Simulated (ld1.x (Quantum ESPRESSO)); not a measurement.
# V: generating and testing an ultrasoft potential, part 2 of 2

Task: generate the file, and judge it by its errors in other configurations, its logarithmic derivatives, its ghosts and its cutoff.

ld1.x (Quantum ESPRESSO) 7.5; PBE, scalar-relativistic. Step numbers count through all parts.

## (3) Testing the new file in other configurations

File V.test.in:

```
 &input
   title='V', zed=23., rel=1, dft='PBE', iswitch=2,
   config='[Ar] 3d3 4s0 4p0'
 /
 &test
   file_pseudo='V.UPF', nconf=8,
   configts(1)='3d3 4s0 4p0',
   configts(2)='3d3 4s2 4p0',
   configts(3)='3d3 4s1 4p0',
   configts(4)='3d2 4s0 4p0',
   configts(5)='3d4 4s0 4p0',
   configts(6)='3d2 4s2 4p0',
   configts(7)='3d1 4s0 4p0',
   configts(8)='3d4 4s1 4p0'
 /
```

On the command line:

```sh
$ ld1.x < V.test.in > V.test.out
```

V.test.out, the pseudopotential blocks, each with the warnings that came before it:

```text
     ---------------------- Testing the pseudopotential ----------------------

     V
     scalar relativistic calculation

     atomic number is 23.00   valence charge is  5.00
     dft =PBE   lsd =0 sic =0 latt =0  beta=0.20 tr2=1.0E-14
     mesh =1181 r(mesh) = 100.93793 xmin = -7.00 dx = 0.01250

     n l     nl             e AE (Ry)        e PS (Ry)    De AE-PS (Ry)
     3 2     3D   1( 3.00)       -1.56677       -1.56677        0.00000
     1 0     4S   1( 0.00)       -1.30829       -1.30829        0.00000
     2 1     4P   1( 0.00)       -0.95286       -0.95286       -0.00000

     eps = 1.5E-15  iter =  3

     Etot =   -1896.393595 Ry,    -948.196797 Ha,  -25801.749288 eV
     Etotps =   -28.390283 Ry,     -14.195142 Ha,    -386.269478 eV

     Ekin =       8.456275 Ry,       4.228138 Ha,     115.053485 eV
     Encl =     -25.104426 Ry,     -12.552213 Ha,    -341.563114 eV
     Ehrt =       6.297552 Ry,       3.148776 Ha,      85.682566 eV
     Ecxc =     -22.509773 Ry,     -11.254886 Ha,    -306.261061 eV
     (Ecc =     -17.579739 Ry,      -8.789870 Ha,    -239.184540 eV)
     Epseu=       4.470088 Ry,       2.235044 Ha,      60.818646 eV

     ---------------------- End of pseudopotential test ----------------------

     Warning: n=1, l=0 expected 0 nodes, found 1
     ---------------------- Testing the pseudopotential ----------------------

     V
     scalar relativistic calculation

     atomic number is 23.00   valence charge is  5.00
     dft =PBE   lsd =0 sic =0 latt =0  beta=0.20 tr2=1.0E-14
     mesh =1181 r(mesh) = 100.93793 xmin = -7.00 dx = 0.01250

     n l     nl             e AE (Ry)        e PS (Ry)    De AE-PS (Ry)
     3 2     3D   1( 3.00)       -0.37958       -0.35354       -0.02605  !
     1 0     4S   1( 2.00)       -0.34559       -0.34254       -0.00304
     2 1     4P   1( 0.00)       -0.10613       -0.12050        0.01438  !

     eps = 7.1E-15  iter = 30

     Etot =   -1898.012815 Ry,    -949.006408 Ha,  -25823.779905 eV
     Etotps =   -30.014898 Ry,     -15.007449 Ha,    -408.373486 eV
     dEtot_ae =      -1.619221 Ry
     dEtot_ps =      -1.624615 Ry,   Delta E=       0.005394 Ry

     Ekin =       8.639956 Ry,       4.319978 Ha,     117.552591 eV
     Encl =     -31.375102 Ry,     -15.687551 Ha,    -426.880005 eV
     Ehrt =      11.072026 Ry,       5.536013 Ha,     150.642592 eV
     Ecxc =     -23.229763 Ry,     -11.614882 Ha,    -316.057030 eV
     (Ecc =     -17.579739 Ry,      -8.789870 Ha,    -239.184540 eV)
     Epseu=       4.877985 Ry,       2.438992 Ha,      66.368366 eV

     ---------------------- End of pseudopotential test ----------------------

     Warning: n=2, l=1 expected 0 nodes, found 1
     ---------------------- Testing the pseudopotential ----------------------

     V
     scalar relativistic calculation

     atomic number is 23.00   valence charge is  5.00
     dft =PBE   lsd =0 sic =0 latt =0  beta=0.20 tr2=1.0E-14
     mesh =1181 r(mesh) = 100.93793 xmin = -7.00 dx = 0.01250

     n l     nl             e AE (Ry)        e PS (Ry)    De AE-PS (Ry)
     3 2     3D   1( 3.00)       -0.92848       -0.84766       -0.08081  !
     1 0     4S   1( 1.00)       -0.80115       -0.78302       -0.01814  !
     2 1     4P   1( 0.00)       -0.50232       -0.60768        0.10535  !

     eps = 9.7E-16  iter = 45

     Etot =   -1897.444328 Ry,    -948.722164 Ha,  -25816.045246 eV
     Etotps =   -29.455256 Ry,     -14.727628 Ha,    -400.759175 eV
     dEtot_ae =      -1.050734 Ry
     dEtot_ps =      -1.064973 Ry,   Delta E=       0.014239 Ry

     Ekin =       9.154712 Ry,       4.577356 Ha,     124.556204 eV
     Encl =     -29.019443 Ry,     -14.509721 Ha,    -394.829635 eV
     Ehrt =       8.823643 Ry,       4.411821 Ha,     120.051773 eV
     Ecxc =     -23.031154 Ry,     -11.515577 Ha,    -313.354816 eV
     (Ecc =     -17.579739 Ry,      -8.789870 Ha,    -239.184540 eV)
     Epseu=       4.616986 Ry,       2.308493 Ha,      62.817299 eV

     ---------------------- End of pseudopotential test ----------------------

     ---------------------- Testing the pseudopotential ----------------------

     V
     scalar relativistic calculation

     atomic number is 23.00   valence charge is  5.00
     dft =PBE   lsd =0 sic =0 latt =0  beta=0.20 tr2=1.0E-14
     mesh =1181 r(mesh) = 100.93793 xmin = -7.00 dx = 0.01250

     n l     nl             e AE (Ry)        e PS (Ry)    De AE-PS (Ry)
     3 2     3D   1( 2.00)       -2.71620       -2.79336        0.07717  !
     1 0     4S   1( 0.00)       -2.04038       -2.06222        0.02184  !
     2 1     4P   1( 0.00)       -1.60409       -1.61464        0.01055  !

     eps = 2.1E-18  iter =  7

     Etot =   -1894.269646 Ry,    -947.134823 Ha,  -25772.851498 eV
     Etotps =   -26.233705 Ry,     -13.116853 Ha,    -356.927743 eV
     dEtot_ae =       2.123948 Ry
     dEtot_ps =       2.156578 Ry,   Delta E=      -0.032629 Ry

     Ekin =       5.726965 Ry,       2.863482 Ha,      77.919326 eV
     Encl =     -17.994002 Ry,      -8.997001 Ha,    -244.820874 eV
     Ehrt =       3.161153 Ry,       1.580576 Ha,      43.009671 eV
     Ecxc =     -21.213406 Ry,     -10.606703 Ha,    -288.623086 eV
     (Ecc =     -17.579739 Ry,      -8.789870 Ha,    -239.184540 eV)
     Epseu=       4.085585 Ry,       2.042793 Ha,      55.587220 eV

     ---------------------- End of pseudopotential test ----------------------

     ---------------------- Testing the pseudopotential ----------------------

     V
     scalar relativistic calculation

     atomic number is 23.00   valence charge is  5.00
     dft =PBE   lsd =0 sic =0 latt =0  beta=0.20 tr2=1.0E-14
     mesh =1181 r(mesh) = 100.93793 xmin = -7.00 dx = 0.01250

     n l     nl             e AE (Ry)        e PS (Ry)    De AE-PS (Ry)
     3 2     3D   1( 4.00)       -0.66059       -0.64741       -0.01318  !
     1 0     4S   1( 0.00)       -0.69797       -0.70127        0.00331
     2 1     4P   1( 0.00)       -0.42853       -0.44367        0.01513  !

     eps = 7.5E-15  iter = 11

     Etot =   -1897.483868 Ry,    -948.741934 Ha,  -25816.583212 eV
     Etotps =   -29.469518 Ry,     -14.734759 Ha,    -400.953214 eV
     dEtot_ae =      -1.090273 Ry
     dEtot_ps =      -1.079235 Ry,   Delta E=      -0.011039 Ry

     Ekin =      10.418740 Ry,       5.209370 Ha,     141.754173 eV
     Encl =     -30.434141 Ry,     -15.217071 Ha,    -414.077588 eV
     Ehrt =       9.591763 Ry,       4.795882 Ha,     130.502591 eV
     Ecxc =     -23.358317 Ry,     -11.679158 Ha,    -317.806092 eV
     (Ecc =     -17.579739 Ry,      -8.789870 Ha,    -239.184540 eV)
     Epseu=       4.312437 Ry,       2.156219 Ha,      58.673701 eV

     ---------------------- End of pseudopotential test ----------------------

     ---------------------- Testing the pseudopotential ----------------------

     V
     scalar relativistic calculation

     atomic number is 23.00   valence charge is  5.00
     dft =PBE   lsd =0 sic =0 latt =0  beta=0.20 tr2=1.0E-14
     mesh =1181 r(mesh) = 100.93793 xmin = -7.00 dx = 0.01250

     n l     nl             e AE (Ry)        e PS (Ry)    De AE-PS (Ry)
     3 2     3D   1( 2.00)       -1.27950       -1.31127        0.03176  !
     1 0     4S   1( 2.00)       -0.91946       -0.92350        0.00403
     2 1     4P   1( 0.00)       -0.58514       -0.58449       -0.00065

     eps = 4.6E-15  iter = 10

     Etot =   -1897.206208 Ry,    -948.603104 Ha,  -25812.805456 eV
     Etotps =   -29.192469 Ry,     -14.596235 Ha,    -397.183777 eV
     dEtot_ae =      -0.812613 Ry
     dEtot_ps =      -0.802186 Ry,   Delta E=      -0.010427 Ry

     Ekin =       6.279073 Ry,       3.139537 Ha,      85.431144 eV
     Encl =     -25.708866 Ry,     -12.854433 Ha,    -349.786941 eV
     Ehrt =       7.428499 Ry,       3.714249 Ha,     101.069877 eV
     Ecxc =     -22.170384 Ry,     -11.085192 Ha,    -301.643447 eV
     (Ecc =     -17.579739 Ry,      -8.789870 Ha,    -239.184540 eV)
     Epseu=       4.979209 Ry,       2.489605 Ha,      67.745591 eV

     ---------------------- End of pseudopotential test ----------------------

     Warning: n=3, l=2 expected 0 nodes, found 1
     ---------------------- Testing the pseudopotential ----------------------

     V
     scalar relativistic calculation

     atomic number is 23.00   valence charge is  5.00
     dft =PBE   lsd =0 sic =0 latt =0  beta=0.20 tr2=1.0E-14
     mesh =1181 r(mesh) = 100.93793 xmin = -7.00 dx = 0.01250

     n l     nl             e AE (Ry)        e PS (Ry)    De AE-PS (Ry)
     3 2     3D   1( 1.00)       -4.05592       -4.28538        0.22946  !
     1 0     4S   1( 0.00)       -2.86898       -2.95519        0.08621  !
     2 1     4P   1( 0.00)       -2.35984       -2.40308        0.04324  !

     eps = 1.0E-15  iter =  5

     Etot =   -1890.898022 Ry,    -945.449011 Ha,  -25726.978210 eV
     Etotps =   -22.715355 Ry,     -11.357678 Ha,    -309.058153 eV
     dEtot_ae =       5.495573 Ry
     dEtot_ps =       5.674928 Ry,   Delta E=      -0.179355 Ry

     Ekin =       2.776796 Ry,       1.388398 Ha,      37.780231 eV
     Encl =      -9.536131 Ry,      -4.768066 Ha,    -129.745672 eV
     Ehrt =       0.876770 Ry,       0.438385 Ha,      11.929058 eV
     Ecxc =     -19.548452 Ry,      -9.774226 Ha,    -265.970245 eV
     (Ecc =     -17.579739 Ry,      -8.789870 Ha,    -239.184540 eV)
     Epseu=       2.715663 Ry,       1.357831 Ha,      36.948475 eV

     ---------------------- End of pseudopotential test ----------------------

     ---------------------- Testing the pseudopotential ----------------------

     V
     scalar relativistic calculation

     atomic number is 23.00   valence charge is  5.00
     dft =PBE   lsd =0 sic =0 latt =0  beta=0.20 tr2=1.0E-14
     mesh =1181 r(mesh) = 100.93793 xmin = -7.00 dx = 0.01250

     n l     nl             e AE (Ry)        e PS (Ry)    De AE-PS (Ry)
     3 2     3D   1( 4.00)       -0.17849       -0.17215       -0.00634  !
     1 0     4S   1( 1.00)       -0.28474       -0.28917        0.00443
     2 1     4P   1( 0.00)       -0.07731       -0.08300        0.00570  !

     eps = 8.7E-15  iter = 18

     Etot =   -1897.969752 Ry,    -948.984876 Ha,  -25823.194002 eV
     Etotps =   -29.959609 Ry,     -14.979804 Ha,    -407.621242 eV
     dEtot_ae =      -1.576157 Ry
     dEtot_ps =      -1.569326 Ry,   Delta E=      -0.006832 Ry

     Ekin =      10.084707 Ry,       5.042353 Ha,     137.209427 eV
     Encl =     -32.757352 Ry,     -16.378676 Ha,    -445.686476 eV
     Ehrt =      11.783515 Ry,       5.891758 Ha,     160.322890 eV
     Ecxc =     -23.545150 Ry,     -11.772575 Ha,    -320.348080 eV
     (Ecc =     -17.579739 Ry,      -8.789870 Ha,    -239.184540 eV)
     Epseu=       4.474671 Ry,       2.237335 Ha,      60.880997 eV

     ---------------------- End of pseudopotential test ----------------------
```

The tests as a table, with energies relative to 3d3 4s0 4p0. A star marks tests that logged a warning.

| valence configuration | charge | ΔE all-electron (eV) | error AE − PS (meV) |
| --- | --- | --- | --- |
| 3d3 4s2 4p0 * | 0 | -22.031 | +73 |
| 3d3 4s1 4p0 * | +1 | -14.296 | +194 |
| 3d2 4s0 4p0 | +3 | 28.898 | -444 |
| 3d4 4s0 4p0 | +1 | -14.834 | -150 |
| 3d2 4s2 4p0 | +1 | -11.056 | -142 |
| 3d1 4s0 4p0 * | +4 | 74.771 | -2440 |
| 3d4 4s1 4p0 | 0 | -21.445 | -93 |

## (4) Scattering by logarithmic derivatives

Taken from the files of the generation run. The phase is arctan(r·u′/u) with u = r·R, unwrapped, with energies in Ry. A pole is an energy at which the radial function vanishes at the test radius. The pseudo phase is shifted by a multiple of π to meet the all-electron one at the reference energy. Levels narrower than the energy grid can be missing from the poles. The last column is the largest difference on the grid between −1 and +1 Ry.

```tsv
channel	radius (bohr)	reference (Ry)	poles AE	poles PS	window around the reference with phases within 0.05 rad (Ry)	largest difference near zero (rad)
s	2.54	-1.31	1.18	-1.57, 1.18	-1.6 to 4.8	0.001
p	2.54	-0.95	2.15	-1.35, 2.25	-1.3 to 4.2	0.001
d	2.54	-1.57	-1.34, 3.62	-1.34, 3.70	the whole range	0.008
```

Phases (rad) along the scan:

```csv
E (Ry),d AE,d PS,s AE,s PS
-4.00,1.339,1.340,1.298,4.436
-3.52,1.315,1.316,1.260,4.398
-3.04,1.280,1.281,1.204,4.342
-2.56,1.220,1.221,1.112,4.250
-2.08,1.054,1.056,0.930,4.067
-1.60,-0.934,-0.934,0.471,3.592
-1.12,-1.710,-1.709,-0.511,-0.510
-0.64,-1.867,-1.865,-1.117,-1.117
-0.16,-2.028,-2.025,-1.347,-1.347
0.32,-2.338,-2.332,-1.461,-1.461
0.80,-3.144,-3.137,-1.530,-1.530
1.28,-4.037,-4.037,-1.581,-1.580
1.76,-4.382,-4.382,-1.622,-1.622
2.24,-4.532,-4.530,-1.661,-1.660
2.72,-4.616,-4.614,-1.702,-1.700
3.20,-4.673,-4.669,-1.750,-1.748
3.68,-4.717,-4.711,-1.815,-1.814
4.16,-4.756,-4.746,-1.917,-1.922
4.64,-4.794,-4.778,-2.119,-2.148
```

## (5) Cutoff and ghost test in a Bessel basis

This step uses the generator's waves and projectors in a separate script. Basis: spherical Bessel functions vanishing at 20 bohr, q² up to the cutoff; potential fixed at the reference.

All-electron valence levels (Ry): 4s -1.3083, 4p -0.9529, 3d -1.5668. The lowest levels of each channel (Ry) by cutoff; the last column sums, over occupied levels, occupation times the distance from the level at 400 Ry. A positive value at high cutoff is not a bound level.

```
cutoff (Ry)     s #1     s #2     p #1     p #2     d #1     f #1  Σ f·Δε (mRy)
          8  -1.3079  -0.5095  -0.9521  -0.4000  -0.6478  -0.2824        2757.1
         12  -1.3083  -1.1232  -0.9528  -0.4802  -0.9137  -0.2826        1959.3
         21  -1.5236  -1.3083  -1.3028  -0.9529  -1.5345  -0.2827          97.0
         30  -1.5497  -1.3083  -1.3349  -0.9529  -1.5656  -0.2827           3.6
         45  -1.5529  -1.3083  -1.3377  -0.9529  -1.5665  -0.2827           0.8
         55  -1.5530  -1.3083  -1.3379  -0.9529  -1.5667  -0.2827           0.2
        400  -1.5530  -1.3083  -1.3380  -0.9529  -1.5668  -0.2827           0.0
```

The sum stays within 10 mRy from 30 Ry and within 1 mRy from 45 Ry. The sum leaves out empty levels, which can need more. Ghost test: ghost states, bound below the all-electron valence or empty levels of the same l: s at -21.1 eV, p at -18.2 eV.

## (6) What came out

What follows sums up all 2 parts.

```
                                                quantity                                                       value
               cutoffs for 10 and 1 mRy, occupied levels                                             30 Ry and 45 Ry
                                            bound ghosts                              s at -21.13 eV, p at -18.20 eV
                            largest test error (AE − PS)  -2440 meV, for 3d1 4s0 4p0 (one of 3 tests with a warning)
largest phase difference near zero energy, channels read                                                   0.008 rad
         lowest eigenvalue of the overlap (Bessel basis)                                                   0.549 (s)
               density cutoff estimated by the generator                                                      289 Ry
```

In words: It has a bound ghost (s, p), a state that the atom doesn't have, and that rules the file out. The worst unpolarised test, 3d1 4s0 4p0, is off by 2440 meV on 74.8 eV; by total energies transferability rates as poor. That test lies far up in energy; among those under 40 eV, nearer to bonding, the largest error is 444 meV. By its cutoff, 30 Ry for the looser tolerance, it is soft on the atom at that tolerance. Near zero energy the phases of the channels with partial waves agree within 0.008 rad. These are tests on the free atom; a crystal test is still owed.

Run time: the calculation behind this took 1.7 s on one thread of Arm Neoverse V1. The machine was shared, so the time is rough.
